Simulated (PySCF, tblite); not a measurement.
**C2H7BrSi3+ (doublet): geometry, infrared bands and EPR parameters**

Aim: predict the infrared bands and EPR parameters of C2H7BrSi3+ (doublet) (`[CH+]=[C][Si@@H]([SiH3])[SiH2]Br`).

Computed with tblite 0.8.0 and PySCF 2.14.0, with density-fitted response routines of our own, on a single molecule in the gas phase. Atoms are numbered from 0 throughout.

### 1 Starting geometry

13 atoms, charge 1, multiplicity 2; geometry from: force field or distance geometry start.

Bonds of the start (Å): C0–C1 1.31, C1–Si2 1.86, Si2–Si3 2.22, Si2–Si4 2.23, Si4–Br5 2.26, C0–H6 1.09, Si2–H7 1.49, Si3–H8 1.47, Si3–H9 1.47, Si3–H10 1.49, Si4–H11 1.48, Si4–H12 1.47.

### 2 Geometry optimisation with GFN2-xTB

The job: settings as JSON, then the geometry in Å.

```
{"job": {"kind": "relax", "xc": "GFN2-xTB", "basis": "xTB"}, "charge": 1, "multiplicity": 2}
C     -1.823300     2.272400    -0.402900
C     -1.186900     1.213400    -0.846400
Si    -0.376500     0.059800     0.364500
Si    -0.539800    -2.037400    -0.342300
Si     1.792600     0.573300     0.527000
Br     2.675000     0.993400    -1.508300
H     -2.407800     3.176200    -0.540200
H     -1.030400     0.195500     1.694200
H     -0.992300    -2.144000    -1.737700
H     -1.405600    -2.786900     0.581500
H      0.843000    -2.588500    -0.339800
H      2.453300    -0.628900     1.093900
H      1.994500     1.702300     1.438700
```

Launch:

```
OMP_NUM_THREADS=1 python probes_run.py task.json out
```

The driver reads the jobs from task.json and runs them one after another.

Log:

```text
step      E/eV     max force
  0    -450.88442    6.755
  1    -451.09818   12.479
  2    -451.67359    2.295
  3    -451.75410    1.270
  4    -451.86939    0.934
  5    -451.96249    0.888
  6    -452.03257    1.009
  7    -452.06092    0.594
  8    -452.11818    0.557
  9    -452.15177    0.579
 10    -452.19259    0.625
 11    -452.23766    0.591
 12    -452.27237    0.750
 13    -452.27815    1.023
 14    -452.28956    0.337
 15    -452.29675    0.297
 16    -452.31282    0.209
 17    -452.32182    0.245
 18    -452.32821    0.197
 19    -452.33147    0.169
 20    -452.33363    0.239
 21    -452.33609    0.330
 22    -452.33994    0.421
 23    -452.34439    0.425
 24    -452.34859    0.303
 25    -452.35235    0.207
 26    -452.35653    0.247
 27    -452.36126    0.203
 28    -452.36566    0.181
 29    -452.36894    0.331
 30    -452.36999    0.269
 31    -452.37229    0.253
 32    -452.37402    0.358
 33    -452.37878    0.537
 34    -452.38278    0.442
 35    -452.38678    0.219
 36    -452.38896    0.132
 37    -452.39038    0.245
 38    -452.39170    0.285
 39    -452.39337    0.233
 40    -452.39577    0.242
 41    -452.39885    0.154
 42    -452.40185    0.170
 43    -452.40400    0.137
 44    -452.40527    0.092
 45    -452.40613    0.110
 46    -452.40695    0.076
 47    -452.40790    0.081
 48    -452.40879    0.085
 49    -452.40932    0.053
 50    -452.40959    0.038
 51    -452.40983    0.045
 52    -452.41010    0.080
 53    -452.41041    0.104
 54    -452.41074    0.093
 55    -452.41105    0.061
 56    -452.41124    0.049
 57    -452.41132    0.024
 58    -452.41136    0.036
 59    -452.41141    0.025
 60    -452.41151    0.040
 61    -452.41164    0.045
 62    -452.41174    0.030
 63    -452.41179    0.016
 64    -452.41181    0.020
 65    -452.41186    0.028
 66    -452.41198    0.043
 67    -452.41223    0.066
 68    -452.41268    0.078
 69    -452.41322    0.062
 70    -452.41362    0.066
 71    -452.41385    0.062
 72    -452.41408    0.052
 73    -452.41442    0.065
 74    -452.41476    0.052
 75    -452.41496    0.024
 76    -452.41503    0.022
 77    -452.41508    0.022
 78    -452.41518    0.033
 79    -452.41536    0.044
 80    -452.41564    0.048
 81    -452.41587    0.031
 82    -452.41597    0.022
 83    -452.41600    0.015
 84    -452.41603    0.013
 85    -452.41609    0.018
 86    -452.41619    0.032
 87    -452.41633    0.042
 88    -452.41645    0.023
 89    -452.41651    0.016
 90    -452.41654    0.016
 91    -452.41655    0.015
 92    -452.41659    0.018
 93    -452.41667    0.016
 94    -452.41679    0.018
 95    -452.41693    0.027
 96    -452.41704    0.026
 97    -452.41710    0.020
 98    -452.41715    0.018
 99    -452.41723    0.018
100    -452.41737    0.031
101    -452.41762    0.044
102    -452.41790    0.046
103    -452.41812    0.027
104    -452.41825    0.024
105    -452.41831    0.029
106    -452.41839    0.037
107    -452.41851    0.032
108    -452.41876    0.044
109    -452.41894    0.035
110    -452.41902    0.022
111    -452.41910    0.023
112    -452.41916    0.025
113    -452.41921    0.020
114    -452.41931    0.017
115    -452.41940    0.022
116    -452.41950    0.026
117    -452.41965    0.027
118    -452.41978    0.023
119    -452.41986    0.018
120    -452.41990    0.018
121    -452.41996    0.020
122    -452.42007    0.029
123    -452.42030    0.047
124    -452.42055    0.059
125    -452.42079    0.052
126    -452.42102    0.031
127    -452.42116    0.020
128    -452.42121    0.019
129    -452.42129    0.018
130    -452.42134    0.017
131    -452.42139    0.016
132    -452.42145    0.023
133    -452.42156    0.036
134    -452.42173    0.038
135    -452.42191    0.047
136    -452.42211    0.052
137    -452.42231    0.059
138    -452.42252    0.059
139    -452.42272    0.046
140    -452.42292    0.031
141    -452.42307    0.018
142    -452.42312    0.016
143    -452.42319    0.023
144    -452.42325    0.027
145    -452.42335    0.027
146    -452.42346    0.024
147    -452.42358    0.023
148    -452.42359    0.024
149    -452.42370    0.021
150    -452.42373    0.019
151    -452.42387    0.018
152    -452.42394    0.026
153    -452.42407    0.028
154    -452.42414    0.019
155    -452.42419    0.013
156    -452.42422    0.009
```

Hardware: 1 thread of Arm Neoverse V2, shared host.

The steps of the relaxation: (not every step is listed)

| step | energy from step 0 (eV) | largest force (eV/Å) |
| --- | --- | --- |
| 0 | 0.0000 | 6.7549 |
| 1 | -0.2138 | 12.4787 |
| 2 | -0.7892 | 2.2946 |
| 3 | -0.8697 | 1.2697 |
| 4 | -0.9850 | 0.9339 |
| 5 | -1.0781 | 0.8884 |
| 6 | -1.1482 | 1.0088 |
| 7 | -1.1765 | 0.5938 |
| 8 | -1.2338 | 0.5566 |
| 22 | -1.4555 | 0.4211 |
| 36 | -1.5045 | 0.1318 |
| 50 | -1.5252 | 0.0380 |
| 64 | -1.5274 | 0.0203 |
| 78 | -1.5308 | 0.0334 |
| 92 | -1.5322 | 0.0177 |
| 106 | -1.5340 | 0.0365 |
| 120 | -1.5355 | 0.0181 |
| 134 | -1.5373 | 0.0382 |
| 148 | -1.5392 | 0.0239 |
| 151 | -1.5395 | 0.0185 |
| 152 | -1.5395 | 0.0263 |
| 153 | -1.5396 | 0.0276 |
| 154 | -1.5397 | 0.0188 |
| 155 | -1.5398 | 0.0135 |
| 156 | -1.5398 | 0.0094 |

Distances of close pairs at the start and the end, largest changes first:

| bond | before (Å) | after (Å) | change (Å) |
| --- | --- | --- | --- |
| Si2–Si3 | 2.219 | 2.472 | +0.253 |
| Si2–Si4 | 2.235 | 2.436 | +0.201 |
| C0–C1 | 1.313 | 1.207 | -0.105 |
| Si4–Br5 | 2.258 | 2.208 | -0.050 |
| Si4–H11 | 1.484 | 1.453 | -0.031 |
| C0–H6 | 1.085 | 1.055 | -0.030 |
| Si3–H10 | 1.489 | 1.461 | -0.028 |
| C1–Si2 | 1.858 | 1.836 | -0.023 |

The end geometry stands in the next job.

### 3 Infrared spectrum with GFN2-xTB

The job: settings as JSON, then the geometry in Å.

```
{"job": {"kind": "ir", "xc": "GFN2-xTB", "basis": "xTB"}, "charge": 1, "multiplicity": 2}
C     -2.028525     2.203593    -0.497508
C     -1.378800     1.329250     0.023232
Si    -0.365665    -0.003717     0.776199
Si    -0.532956    -2.054962    -0.592866
Si     1.979354     0.625000     0.575565
Br     2.535483     0.219268    -1.521878
H     -2.601957     2.970606    -0.939401
H     -0.769770    -0.076318     2.183135
H     -0.450788    -1.567947    -1.962138
H     -1.827068    -2.583199    -0.182694
H      0.608014    -2.856254    -0.156941
H      2.748786    -0.252686     1.440740
H      2.079504     2.047852     0.836827
```

Log:

```text
mode    cm-1     km/mol
  1       9.1      6.44
  2      46.0      2.90
  3      47.9      0.37
  4      73.7      1.90
  5      78.3      0.55
  6     123.1      4.57
  7     214.8     83.41
  8     233.1      9.81
  9     245.2     48.18
 10     282.9     13.42
 11     339.8     10.35
 12     341.8     23.20
 13     378.5     12.34
 14     398.6     19.10
 15     434.0      5.24
 16     507.9     21.26
 17     585.7    239.38
 18     611.6    448.76
 19     696.5     15.11
 20     699.8     85.99
 21     708.4    531.08
 22     711.5     91.06
 23     716.0    114.59
 24     718.9     86.16
 25     728.7    181.80
 26    2162.5    108.12
 27    2240.7    196.78
 28    2293.3     63.40
 29    2330.6    120.24
 30    2340.2    137.74
 31    2348.3    236.51
 32    2367.0    150.01
 33    3334.0     35.38
```

Hardware: 1 thread of Arm Neoverse V2, shared host.

Which atoms move in the most intense modes:

| cm⁻¹ | km/mol | atoms |
| --- | --- | --- |
| 586 | 239.4 | H7 80 % |
| 612 | 448.8 | H11 42 %, H12 37 % |
| 708 | 531.1 | H12 29 %, H11 29 %, H10 11 % |
| 729 | 181.8 | H9 38 %, H10 28 %, H12 10 % |
| 2241 | 196.8 | H7 96 % |
| 2340 | 137.7 | H11 92 % |
| 2348 | 236.5 | H8 74 %, H9 19 % |
| 2367 | 150.0 | H12 94 % |

### 4 g tensor and hyperfine couplings: B3LYP/def2-TZVP-core+pcH-1

Settings changed since step 3:

```diff
@@ -1,2 +1,2 @@
-{"job": {"kind": "ir", "xc": "GFN2-xTB", "basis": "xTB"}, "charge": 1, "multiplicity": 2}
+{"job": {"kind": "epr", "basis": "pcH-1"}, "charge": 1, "multiplicity": 2}
 C     -2.028525     2.203593    -0.497508
```

With the program's defaults for keys left out, this is: UKS B3LYP, def2-TZVP-core on Br, pcH-1 on C H Si, non-relativistic, mean-field spin-orbit, GIAO.

Log:

```text
UKS, coarse grid
  cycle   1  E = -3522.69615802  |g| = 1.60e+00
  cycle   2  E = -3522.45341673  |g| = 8.29e-01
  cycle   3  E = -3522.41010255  |g| = 7.60e-01
  cycle   4  E = -3522.78982382  |g| = 1.75e-01
  cycle   5  E = -3522.78854190  |g| = 1.62e-01
  cycle   6  E = -3522.80187417  |g| = 3.57e-02
  cycle   7  E = -3522.80258551  |g| = 7.51e-03
  cycle   8  E = -3522.80263316  |g| = 4.30e-03
  cycle   9  E = -3522.80264683  |g| = 1.60e-03
  cycle  10  E = -3522.80264837  |g| = 6.80e-04
UKS, final grid
  cycle   1  E = -3522.80265259  |g| = 4.67e-04
  cycle   2  E = -3522.80265275  |g| = 6.04e-04
  cycle   3  E = -3522.80265298  |g| = 1.76e-04
  cycle   4  E = -3522.80265305  |g| = 1.80e-04
  cycle   5  E = -3522.80265310  |g| = 9.03e-05
  cycle   6  E = -3522.80265311  |g| = 2.51e-05
E = -3522.80265311 Eh   <S^2> = 0.7560 (exact 0.7500)
g shifts (ppm)      1          2          3
  rmc          -166       -166       -166
  gc              5         40         24
  oz_so        1581      65213      84383
  total        1423      65088      84245
hyperfine (MHz)  atom isotope    a_iso     a_fc   dipolar eigenvalues
    0   13C      14.04      13.85    -19.61    -18.23     37.85
    1   13C     -10.93     -11.16     -8.45     -1.07      9.53
    2  29Si      33.92      34.31    -76.12     34.29     41.82
    3  29Si     -11.54     -11.30    -45.99     22.57     23.43
    4  29Si     -34.08     -30.93    -54.45     26.19     28.26
    5  79Br      35.41      -3.70    -99.64    -95.13    194.77
    6    1H     -18.39     -18.45     -9.14     -1.98     11.12
    7    1H     -12.02     -12.03     -4.86      0.07      4.79
    8    1H      12.34      12.35     -2.98      0.63      2.36
    9    1H      40.03      40.02     -3.57      0.60      2.97
   10    1H       5.04       5.04     -3.04      0.17      2.86
   11    1H      53.85      53.67     -3.37     -0.41      3.79
   12    1H      75.04      74.87     -3.64     -0.08      3.72
```

Run time: 3.9 min. Hardware: 1 thread of Arm Neoverse V2, shared host; peak memory 1.4 GiB.

Principal g values 2.00374, 2.06741, 2.08656; g(iso) = 2.05257, against 2.00232 for a free electron.

Hyperfine couplings; where a row names several nuclei, a(iso) is their mean (it holds for fast rotation or exchange) and the dipolar term the largest among them:

| nuclei | isotope | a(iso) (MHz) | a(iso) (G, at g = 2.0023) | largest dipolar term (MHz) |
| --- | --- | --- | --- | --- |
| H12 | 1H | 75.0 | 26.8 | 3.7 |
| H11 | 1H | 53.8 | 19.2 | 3.8 |
| Br5 | 79Br | 35.4 | 12.6 | 194.8 |
| Si4 | 29Si | -34.1 | -12.2 | -54.5 |
| Si2 | 29Si | 33.9 | 12.1 | -76.1 |
| H8, H9, H10 | 1H | 19.1 | 6.8 | -3.6 |
| H6 | 1H | -18.4 | -6.6 | 11.1 |
| C0 | 13C | 14.0 | 5.0 | 37.8 |
| H7 | 1H | -12.0 | -4.3 | -4.9 |
| Si3 | 29Si | -11.5 | -4.1 | -46.0 |
| C1 | 13C | -10.9 | -3.9 | 9.5 |

Mulliken spin populations:

C0 0.23; C1 -0.01; Si2 0.26; Si3 0.17; Si4 0.16; Br5 0.12; H6 -0.01; H7 -0.01; H8 0.00; H9 0.02; H10 0.00; H11 0.03; H12 0.04

In first order the couplings over 0.8 MHz of 1H, 79Br give 256 distinct lines over 115.2 G, if the averaged nuclei exchange fast; the same motion can average rows kept apart here too.

Orbitals, density, ELF and potential are computed afterwards from the orbital file.

ELF in a plane through or near 6 of the atoms.

Ten even steps from '0' (0.00) to '9' (1.00):
```
0000000000000000000000000000
0000000000000000000000000000
0000000000000023200000000000
0000000000000699840000000000
0000000000001799961000000000
0000000000000598534551000000
0000000011000233619997100000
0000001344310453519999300000
0000255577663797469998100000
0002898276287378413551000000
0001687587586376200000000000
0000023566642797421000000000
0000001222100524136300000000
0000000000003825549730000000
0000000000059992168620000000
0000000000199998322100000000
0000000000059996100000000000
0000000000002541000000000000
0000000000000000000000000000
0000000000000000000000000000
```
The map spans 13.2 Å across and 11.3 Å up, centred on the molecule. Atoms in the plane (x, y in Å): C0 (-3.0, 0.1), C1 (-1.9, 0.1), Si3 (1.1, 1.9), Si4 (0.9, -2.0), H10 (2.5, 1.5), H12 (-0.1, -3.0).

On the surface of density 0.002 e/bohr³ the electrostatic potential runs from 3.22 V near C0 to 5.78 V near H11.

The spin density lies nearest to Si2 21 %; C0 17 %; Si4 14 %; Si3 11 %.

### 5 Outcome

```
                                 quantity                 value
strongest single infrared mode (GFN2-xTB)  708 cm⁻¹, 531 km/mol
             zero-point energy (GFN2-xTB)         42.0 kcal/mol
                           g(iso) (B3LYP)               2.05257
                                     ⟨S²⟩    0.756 (exact 0.75)
       largest a(iso) (averaged by class)   1H on H12, 75.0 MHz
```

What this shows: Relaxing lowered the energy by 1.540 eV in 156 steps; the close pair that moved most is Si2–Si3, from 2.219 to 2.472 Å. No mode is imaginary among the 33: a minimum at this level. GFN2-xTB is a fitted tight-binding method: band positions and strengths are rough. Its intensities can rank the bands wrongly. The largest spin populations lie on Si2 (0.26 e), C0 (0.23 e). The isotropic g lies 50.3 ppt above the free-electron value. The hyperfine terms hold no scalar relativity, which the heavier nuclei need. These values are for one conformer; the search (at its own cheap level) found 2 more, at 0.08, 0.88 kcal/mol, and measured spectra average over such forms.
